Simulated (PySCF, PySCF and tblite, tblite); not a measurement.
# C₅H₁₂GeN₂S: conformers and averaged spectra, part 2 of 3

PySCF and tblite. Atoms count from 0. Earlier steps stand in the parts before.

### Step 4. Shieldings, conformer 1: wB97X-D/pcSseg-1 in tetrahydrofuran

What the job is given:

```
{"job": {"xc": "wB97X-D", "basis": "pcSseg-1", "solvent": "tetrahydrofuran", "kind": "nmr", "pop": true}, "charge": 0, "multiplicity": 1}
C      3.633620     0.258294    -0.337095
S      2.224723     0.862941    -1.323797
Ge     0.701070    -0.656008    -0.724559
N     -0.919758    -0.685315    -1.621367
C     -1.917049    -0.388551    -0.594704
C     -1.820018     1.054629    -0.074074
C     -0.714179     0.946833     1.004036
N     -0.206083    -0.425661     0.939754
C     -1.425597    -1.162307     0.626754
H      4.502203     0.805984    -0.686274
H      3.459216     0.461187     0.714198
H      3.770954    -0.806396    -0.502597
H      1.332468    -2.050183    -0.740864
H     -1.039465    -0.119205    -2.450742
H     -2.911539    -0.667641    -0.947654
H     -1.541077     1.742100    -0.873694
H     -2.767029     1.380374     0.355489
H      0.095215     1.665573     0.857823
H     -1.132790     1.104416     2.003195
H     -1.213206    -2.205871     0.397189
H     -2.120601    -1.098249     1.465894
```

The log of the run:

```text
coarse grid: 79536 points
cycle   1  E = -2782.0631801743  dE =  8.557e-01  |g| = 9.515e-01  |ddm| = 4.272e+00
cycle   2  E = -2782.0761606100  dE = -1.298e-02  |g| = 9.100e-01  |ddm| = 1.132e+00
cycle   3  E = -2782.1647368749  dE = -8.858e-02  |g| = 7.956e-02  |ddm| = 5.746e-01
cycle   4  E = -2782.1656612317  dE = -9.244e-04  |g| = 2.819e-02  |ddm| = 8.367e-02
cycle   5  E = -2782.1658338761  dE = -1.726e-04  |g| = 8.911e-03  |ddm| = 3.428e-02
cycle   6  E = -2782.1658521890  dE = -1.831e-05  |g| = 2.352e-03  |ddm| = 1.296e-02
cycle   7  E = -2782.1658538256  dE = -1.637e-06  |g| = 6.127e-04  |ddm| = 4.123e-03
final grid: 167272 points
cycle   8  E = -2782.1651554999  dE = -2.521e-06  |g| = 8.867e-04  |ddm| = 4.762e-03
cycle   9  E = -2782.1651555820  dE = -8.212e-08  |g| = 7.114e-04  |ddm| = 1.425e-03
cycle  10  E = -2782.1651556865  dE = -1.045e-07  |g| = 1.207e-04  |ddm| = 6.030e-04
cycle  11  E = -2782.1651556907  dE = -4.180e-09  |g| = 5.584e-05  |ddm| = 2.070e-04
cycle  12  E = -2782.1651556917  dE = -9.986e-10  |g| = 1.637e-05  |ddm| = 1.008e-04
converged SCF energy = -2782.1651556917

GIAO shielding tensors (ppm)
atom      isotropic    diamagn.    paramagn.     s11        s22        s33       span
  0 C      173.925     250.141     -76.216    163.070    166.811    191.895     28.826
  1 S      674.824    1059.739    -384.915    577.392    643.009    804.071    226.679
  2 Ge    1230.578    2758.085   -1527.507   1129.749   1242.370   1319.614    189.866
  3 N      206.958     328.597    -121.639    172.958    200.844    247.071     74.114
  4 C      129.274     252.859    -123.585    122.432    128.640    136.749     14.317
  5 C      146.988     250.302    -103.314    130.570    137.746    172.649     42.079
  6 C      137.821     245.411    -107.591    105.930    133.806    173.726     67.796
  7 N      201.012     322.571    -121.559    177.279    201.408    224.347     47.068
  8 C      125.407     249.713    -124.306     99.194    133.821    143.206     44.012
  9 H       29.584      27.047       2.537     23.421     26.122     39.209     15.788
 10 H       29.461      30.280      -0.818     22.618     28.393     37.374     14.755
 11 H       29.672      29.009       0.664     23.722     27.937     37.358     13.635
 12 H       25.995      30.232      -4.236     18.370     21.437     38.178     19.808
 13 H       31.166      34.410      -3.244     23.260     28.802     41.435     18.175
 14 H       28.306      31.643      -3.337     22.859     26.029     36.030     13.172
 15 H       30.690      31.439      -0.748     26.938     28.619     36.514      9.576
 16 H       30.107      30.794      -0.686     24.894     26.765     38.663     13.768
 17 H       28.363      30.901      -2.538     23.200     27.900     33.989     10.789
 18 H       28.848      30.116      -1.268     22.466     26.459     37.620     15.154
 19 H       28.918      31.279      -2.360     24.466     25.214     37.075     12.608
 20 H       29.263      31.233      -1.970     23.746     25.797     38.245     14.500
```

It took 78 s on 1 thread of INTEL XEON PLATINUM 8581C at 2.10GHz, shared host; peak memory 1.4 GiB.

This run: HOMO -8.12 eV, LUMO 1.94 eV; dipole 0.46 D.

### Step 5. Single-point energy, conformer 1: PBE0/def2-SVP in tetrahydrofuran

Changed since step 4:

```diff
@@ -1,2 +1,2 @@
-{"job": {"xc": "wB97X-D", "basis": "pcSseg-1", "solvent": "tetrahydrofuran", "kind": "nmr", "pop": true}, "charge": 0, "multiplicity": 1}
+{"job": {"xc": "PBE0", "basis": "def2-SVP", "solvent": "tetrahydrofuran", "kind": "sp"}, "charge": 0, "multiplicity": 1}
 C      3.633620     0.258294    -0.337095
```

The log of the run:

```text
coarse grid: 79536 points
cycle   1  E = -2781.0385767302  dE =  5.486e-01  |g| = 5.871e-01  |ddm| = 4.910e+00
cycle   2  E = -2780.9990934175  dE =  3.948e-02  |g| = 7.572e-01  |ddm| = 1.460e+00
cycle   3  E = -2781.1071043323  dE = -1.080e-01  |g| = 7.727e-02  |ddm| = 8.504e-01
cycle   4  E = -2781.1082241837  dE = -1.120e-03  |g| = 3.364e-02  |ddm| = 1.288e-01
cycle   5  E = -2781.1084686804  dE = -2.445e-04  |g| = 6.625e-03  |ddm| = 4.674e-02
cycle   6  E = -2781.1084780218  dE = -9.341e-06  |g| = 1.455e-03  |ddm| = 9.974e-03
final grid: 167272 points
cycle   7  E = -2781.1085055211  dE =  1.534e-07  |g| = 1.861e-03  |ddm| = 5.449e-03
cycle   8  E = -2781.1085047099  dE =  8.112e-07  |g| = 2.671e-03  |ddm| = 5.011e-03
cycle   9  E = -2781.1085062917  dE = -1.582e-06  |g| = 2.821e-04  |ddm| = 3.009e-03
cycle  10  E = -2781.1085063098  dE = -1.807e-08  |g| = 2.360e-05  |ddm| = 3.320e-04
cycle  11  E = -2781.1085063099  dE = -1.369e-10  |g| = 6.223e-06  |ddm| = 3.458e-05
converged SCF energy = -2781.1085063099
```

Run time: 21 s. Hardware: 1 thread of INTEL XEON PLATINUM 8581C at 2.10GHz, shared host; peak memory 1.1 GiB.

Key values: HOMO -6.12 eV, LUMO 0.47 eV; dipole 0.53 D.

### Step 6. Shieldings, conformer 2: wB97X-D/pcSseg-1 in tetrahydrofuran

What the job is given:

```
{"job": {"xc": "wB97X-D", "basis": "pcSseg-1", "solvent": "tetrahydrofuran", "kind": "nmr", "pop": false}, "charge": 0, "multiplicity": 1}
C      3.390215     0.521314    -0.967524
S      1.930455    -0.157029    -1.833568
Ge     0.805319    -0.863537    -0.061109
N     -0.841808    -1.606146    -0.515782
C     -1.814949    -0.792334     0.218435
C     -1.923181     0.562587    -0.493838
C     -0.779192     1.377669     0.152294
N     -0.062281     0.448660     1.027567
C     -1.165142    -0.358447     1.537388
H      4.090743     0.815753    -1.741134
H      3.100929     1.383960    -0.375798
H      3.833401    -0.242091    -0.334688
H      1.745501    -1.677632     0.854485
H     -0.972982    -2.597123    -0.365639
H     -2.764302    -1.318549     0.316492
H     -1.773014     0.434759    -1.564533
H     -2.894510     1.022631    -0.317278
H     -0.102846     1.815212    -0.584442
H     -1.179218     2.185913     0.773117
H     -0.803622    -1.200166     2.130958
H     -1.828436     0.261538     2.144125
```

The log of the run:

```text
coarse grid: 79536 points
cycle   1  E = -2782.0608920592  dE =  8.457e-01  |g| = 9.546e-01  |ddm| = 4.279e+00
cycle   2  E = -2782.0736351230  dE = -1.274e-02  |g| = 9.154e-01  |ddm| = 1.149e+00
cycle   3  E = -2782.1638463403  dE = -9.021e-02  |g| = 7.915e-02  |ddm| = 5.827e-01
cycle   4  E = -2782.1647707365  dE = -9.244e-04  |g| = 2.834e-02  |ddm| = 8.458e-02
cycle   5  E = -2782.1649448454  dE = -1.741e-04  |g| = 8.935e-03  |ddm| = 3.459e-02
cycle   6  E = -2782.1649635309  dE = -1.869e-05  |g| = 2.380e-03  |ddm| = 1.303e-02
cycle   7  E = -2782.1649652594  dE = -1.728e-06  |g| = 6.413e-04  |ddm| = 4.303e-03
final grid: 167272 points
cycle   8  E = -2782.1645040685  dE = -2.795e-06  |g| = 1.060e-03  |ddm| = 5.394e-03
cycle   9  E = -2782.1645041632  dE = -9.473e-08  |g| = 9.161e-04  |ddm| = 1.734e-03
cycle  10  E = -2782.1645043337  dE = -1.704e-07  |g| = 1.398e-04  |ddm| = 7.383e-04
cycle  11  E = -2782.1645043390  dE = -5.286e-09  |g| = 6.475e-05  |ddm| = 2.313e-04
cycle  12  E = -2782.1645043404  dE = -1.415e-09  |g| = 1.770e-05  |ddm| = 1.242e-04
cycle  13  E = -2782.1645043406  dE = -1.842e-10  |g| = 5.062e-06  |ddm| = 5.195e-05
converged SCF energy = -2782.1645043406

GIAO shielding tensors (ppm)
atom      isotropic    diamagn.    paramagn.     s11        s22        s33       span
  0 C      174.435     250.105     -75.671    164.912    166.750    191.642     26.730
  1 S      671.304    1059.431    -388.127    583.479    621.290    809.143    225.664
  2 Ge    1216.065    2757.852   -1541.787   1083.041   1226.984   1338.169    255.128
  3 N      213.711     325.063    -111.352    184.708    192.784    263.641     78.933
  4 C      129.965     252.775    -122.809    115.319    134.513    140.064     24.746
  5 C      147.122     249.569    -102.447    125.734    142.322    173.309     47.574
  6 C      138.043     245.389    -107.346    107.585    133.726    172.819     65.234
  7 N      203.008     322.976    -119.969    183.254    203.510    222.259     39.005
  8 C      122.505     249.776    -127.271     97.854    132.970    136.691     38.837
  9 H       29.631      27.081       2.550     23.502     26.103     39.289     15.786
 10 H       29.526      30.391      -0.866     22.462     28.935     37.180     14.718
 11 H       29.641      28.960       0.682     23.794     27.617     37.513     13.719
 12 H       25.589      29.932      -4.343     18.191     21.012     37.564     19.373
 13 H       30.406      33.062      -2.656     21.365     26.439     43.415     22.049
 14 H       28.370      31.967      -3.598     23.386     25.869     35.854     12.467
 15 H       30.509      30.612      -0.103     26.756     28.357     36.414      9.658
 16 H       29.951      30.521      -0.570     24.567     26.820     38.466     13.900
 17 H       28.492      30.755      -2.263     23.157     28.011     34.309     11.153
 18 H       28.972      29.992      -1.019     22.671     26.422     37.823     15.151
 19 H       29.282      31.698      -2.416     24.728     25.474     37.646     12.918
 20 H       29.355      31.512      -2.156     24.110     25.610     38.346     14.237
```

Run time: 78 s. Hardware: 1 thread of INTEL XEON PLATINUM 8581C at 2.10GHz, shared host; peak memory 1.5 GiB.

In short: HOMO -8.44 eV, LUMO 1.95 eV; dipole 1.99 D.

### Step 7. Single-point energy, conformer 2: PBE0/def2-SVP in tetrahydrofuran

Changed since step 6:

```diff
@@ -1,2 +1,2 @@
-{"job": {"xc": "wB97X-D", "basis": "pcSseg-1", "solvent": "tetrahydrofuran", "kind": "nmr", "pop": false}, "charge": 0, "multiplicity": 1}
+{"job": {"xc": "PBE0", "basis": "def2-SVP", "solvent": "tetrahydrofuran", "kind": "sp"}, "charge": 0, "multiplicity": 1}
 C      3.390215     0.521314    -0.967524
```

The log of the run:

```text
coarse grid: 79536 points
cycle   1  E = -2781.0365143071  dE =  5.401e-01  |g| = 5.902e-01  |ddm| = 4.915e+00
cycle   2  E = -2780.9951756224  dE =  4.134e-02  |g| = 7.656e-01  |ddm| = 1.495e+00
cycle   3  E = -2781.1062098748  dE = -1.110e-01  |g| = 7.707e-02  |ddm| = 8.865e-01
cycle   4  E = -2781.1073055307  dE = -1.096e-03  |g| = 3.402e-02  |ddm| = 1.323e-01
cycle   5  E = -2781.1075524022  dE = -2.469e-04  |g| = 6.479e-03  |ddm| = 4.785e-02
cycle   6  E = -2781.1075611160  dE = -8.714e-06  |g| = 1.722e-03  |ddm| = 9.678e-03
final grid: 167272 points
cycle   7  E = -2781.1075640181  dE =  5.114e-07  |g| = 2.386e-03  |ddm| = 6.039e-03
cycle   8  E = -2781.1075623193  dE =  1.699e-06  |g| = 3.657e-03  |ddm| = 6.562e-03
cycle   9  E = -2781.1075652798  dE = -2.961e-06  |g| = 2.743e-04  |ddm| = 4.064e-03
cycle  10  E = -2781.1075652975  dE = -1.769e-08  |g| = 2.415e-05  |ddm| = 3.333e-04
cycle  11  E = -2781.1075652976  dE = -1.451e-10  |g| = 5.971e-06  |ddm| = 3.634e-05
converged SCF energy = -2781.1075652976
```

It took 21 s on 1 thread of INTEL XEON PLATINUM 8581C at 2.10GHz, shared host; peak memory 1.1 GiB.

Key values: HOMO -6.43 eV, LUMO 0.46 eV; dipole 1.72 D.

### Step 8. Shieldings, conformer 3: wB97X-D/pcSseg-1 in tetrahydrofuran

What the job is given:

```
{"job": {"xc": "wB97X-D", "basis": "pcSseg-1", "solvent": "tetrahydrofuran", "kind": "nmr", "pop": false}, "charge": 0, "multiplicity": 1}
C      2.742788    -1.020133     0.244140
S      2.606549    -0.272417    -1.419804
Ge     0.709235     0.854746    -1.241695
N      0.352951     1.315566     0.555226
C     -1.017201     0.845459     0.775699
C     -0.978591    -0.680294     0.936475
C     -1.039540    -1.175347    -0.528624
N     -1.009128     0.023734    -1.364604
C     -1.778221     0.955577    -0.550813
H      2.307462    -0.348251     0.977738
H      2.247458    -1.985810     0.252981
H      3.802889    -1.148406     0.433488
H      0.739786     1.982546    -2.276036
H      0.454140     2.295351     0.787793
H     -1.473669     1.365698     1.617952
H     -0.064995    -0.990172     1.440856
H     -1.836039    -1.029023     1.510907
H     -0.221536    -1.847673    -0.793307
H     -1.982381    -1.698130    -0.720009
H     -1.760099     1.963167    -0.970092
H     -2.810779     0.610754    -0.466558
```

The log of the run:

```text
coarse grid: 79536 points
cycle   1  E = -2782.0628227607  dE =  8.321e-01  |g| = 9.514e-01  |ddm| = 4.288e+00
cycle   2  E = -2782.0760163242  dE = -1.319e-02  |g| = 9.093e-01  |ddm| = 1.127e+00
cycle   3  E = -2782.1637667002  dE = -8.775e-02  |g| = 7.914e-02  |ddm| = 5.747e-01
cycle   4  E = -2782.1646688385  dE = -9.021e-04  |g| = 2.861e-02  |ddm| = 8.330e-02
cycle   5  E = -2782.1648463758  dE = -1.775e-04  |g| = 8.910e-03  |ddm| = 3.488e-02
cycle   6  E = -2782.1648650078  dE = -1.863e-05  |g| = 2.337e-03  |ddm| = 1.266e-02
cycle   7  E = -2782.1648666754  dE = -1.668e-06  |g| = 5.969e-04  |ddm| = 4.190e-03
final grid: 167272 points
cycle   8  E = -2782.1641981815  dE = -2.421e-06  |g| = 9.230e-04  |ddm| = 4.399e-03
cycle   9  E = -2782.1641982614  dE = -7.986e-08  |g| = 7.717e-04  |ddm| = 1.516e-03
cycle  10  E = -2782.1641983841  dE = -1.227e-07  |g| = 1.210e-04  |ddm| = 6.471e-04
cycle  11  E = -2782.1641983883  dE = -4.193e-09  |g| = 6.030e-05  |ddm| = 2.108e-04
cycle  12  E = -2782.1641983895  dE = -1.163e-09  |g| = 1.536e-05  |ddm| = 1.052e-04
cycle  13  E = -2782.1641983896  dE = -1.201e-10  |g| = 4.982e-06  |ddm| = 4.231e-05
converged SCF energy = -2782.1641983896

GIAO shielding tensors (ppm)
atom      isotropic    diamagn.    paramagn.     s11        s22        s33       span
  0 C      174.256     250.582     -76.326    163.593    168.873    190.301     26.708
  1 S      671.657    1057.566    -385.910    581.703    613.580    819.686    237.983
  2 Ge    1224.277    2756.624   -1532.347   1034.128   1312.926   1325.776    291.649
  3 N      222.420     322.188     -99.768    189.247    190.454    287.559     98.313
  4 C      130.124     247.746    -117.622    116.422    134.560    139.391     22.969
  5 C      147.970     248.566    -100.596    128.285    144.001    171.623     43.338
  6 C      137.610     246.945    -109.335    106.971    132.237    173.623     66.652
  7 N      196.467     328.500    -132.033    180.420    190.086    218.896     38.476
  8 C      121.320     252.468    -131.149     94.478    131.626    137.854     43.377
  9 H       28.753      31.072      -2.318     21.607     30.968     33.685     12.078
 10 H       29.642      30.584      -0.942     24.254     27.516     37.155     12.901
 11 H       29.786      27.636       2.150     23.246     26.551     39.560     16.314
 12 H       25.803      28.664      -2.861     18.146     20.616     38.647     20.502
 13 H       30.851      32.616      -1.766     21.840     26.387     44.325     22.485
 14 H       28.375      31.591      -3.216     23.453     25.946     35.726     12.272
 15 H       30.450      31.696      -1.247     26.267     29.432     35.650      9.383
 16 H       29.997      31.060      -1.063     24.771     26.702     38.518     13.746
 17 H       28.713      31.242      -2.529     24.059     27.572     34.507     10.448
 18 H       28.886      29.933      -1.047     22.601     26.289     37.768     15.167
 19 H       29.164      31.831      -2.667     24.773     25.292     37.428     12.655
 20 H       29.380      31.544      -2.164     23.997     25.663     38.481     14.484
```

Wall time 79 s (1 thread of INTEL XEON PLATINUM 8581C at 2.10GHz, shared host); peak memory 1.5 GiB.

Key values: HOMO -8.45 eV, LUMO 2.10 eV; dipole 3.26 D.

### Step 9. Single-point energy, conformer 3: PBE0/def2-SVP in tetrahydrofuran

Changed since step 8:

```diff
@@ -1,2 +1,2 @@
-{"job": {"xc": "wB97X-D", "basis": "pcSseg-1", "solvent": "tetrahydrofuran", "kind": "nmr", "pop": false}, "charge": 0, "multiplicity": 1}
+{"job": {"xc": "PBE0", "basis": "def2-SVP", "solvent": "tetrahydrofuran", "kind": "sp"}, "charge": 0, "multiplicity": 1}
 C      2.742788    -1.020133     0.244140
```

The log of the run:

```text
coarse grid: 79536 points
cycle   1  E = -2781.0373912296  dE =  5.281e-01  |g| = 5.866e-01  |ddm| = 4.913e+00
cycle   2  E = -2780.9967662415  dE =  4.062e-02  |g| = 7.604e-01  |ddm| = 1.445e+00
cycle   3  E = -2781.1059218300  dE = -1.092e-01  |g| = 7.881e-02  |ddm| = 8.637e-01
cycle   4  E = -2781.1070785054  dE = -1.157e-03  |g| = 3.492e-02  |ddm| = 1.385e-01
cycle   5  E = -2781.1073408535  dE = -2.623e-04  |g| = 6.470e-03  |ddm| = 4.986e-02
cycle   6  E = -2781.1073497398  dE = -8.886e-06  |g| = 1.383e-03  |ddm| = 9.397e-03
final grid: 167272 points
cycle   7  E = -2781.1073713089  dE =  6.355e-08  |g| = 1.707e-03  |ddm| = 5.846e-03
cycle   8  E = -2781.1073707139  dE =  5.950e-07  |g| = 2.365e-03  |ddm| = 4.325e-03
cycle   9  E = -2781.1073719564  dE = -1.243e-06  |g| = 2.743e-04  |ddm| = 2.625e-03
cycle  10  E = -2781.1073719734  dE = -1.694e-08  |g| = 2.555e-05  |ddm| = 3.141e-04
cycle  11  E = -2781.1073719735  dE = -1.501e-10  |g| = 6.087e-06  |ddm| = 3.518e-05
converged SCF energy = -2781.1073719735
```

Wall time 21 s (1 thread of INTEL XEON PLATINUM 8581C at 2.10GHz, shared host); peak memory 1.2 GiB.

This run: HOMO -6.45 eV, LUMO 0.62 eV; dipole 2.99 D.

(Part 2 of 3 ends here.)

Hardware used for the timed runs behind this: one thread of Intel Xeon Platinum 8581C. The machines were shared with other jobs.
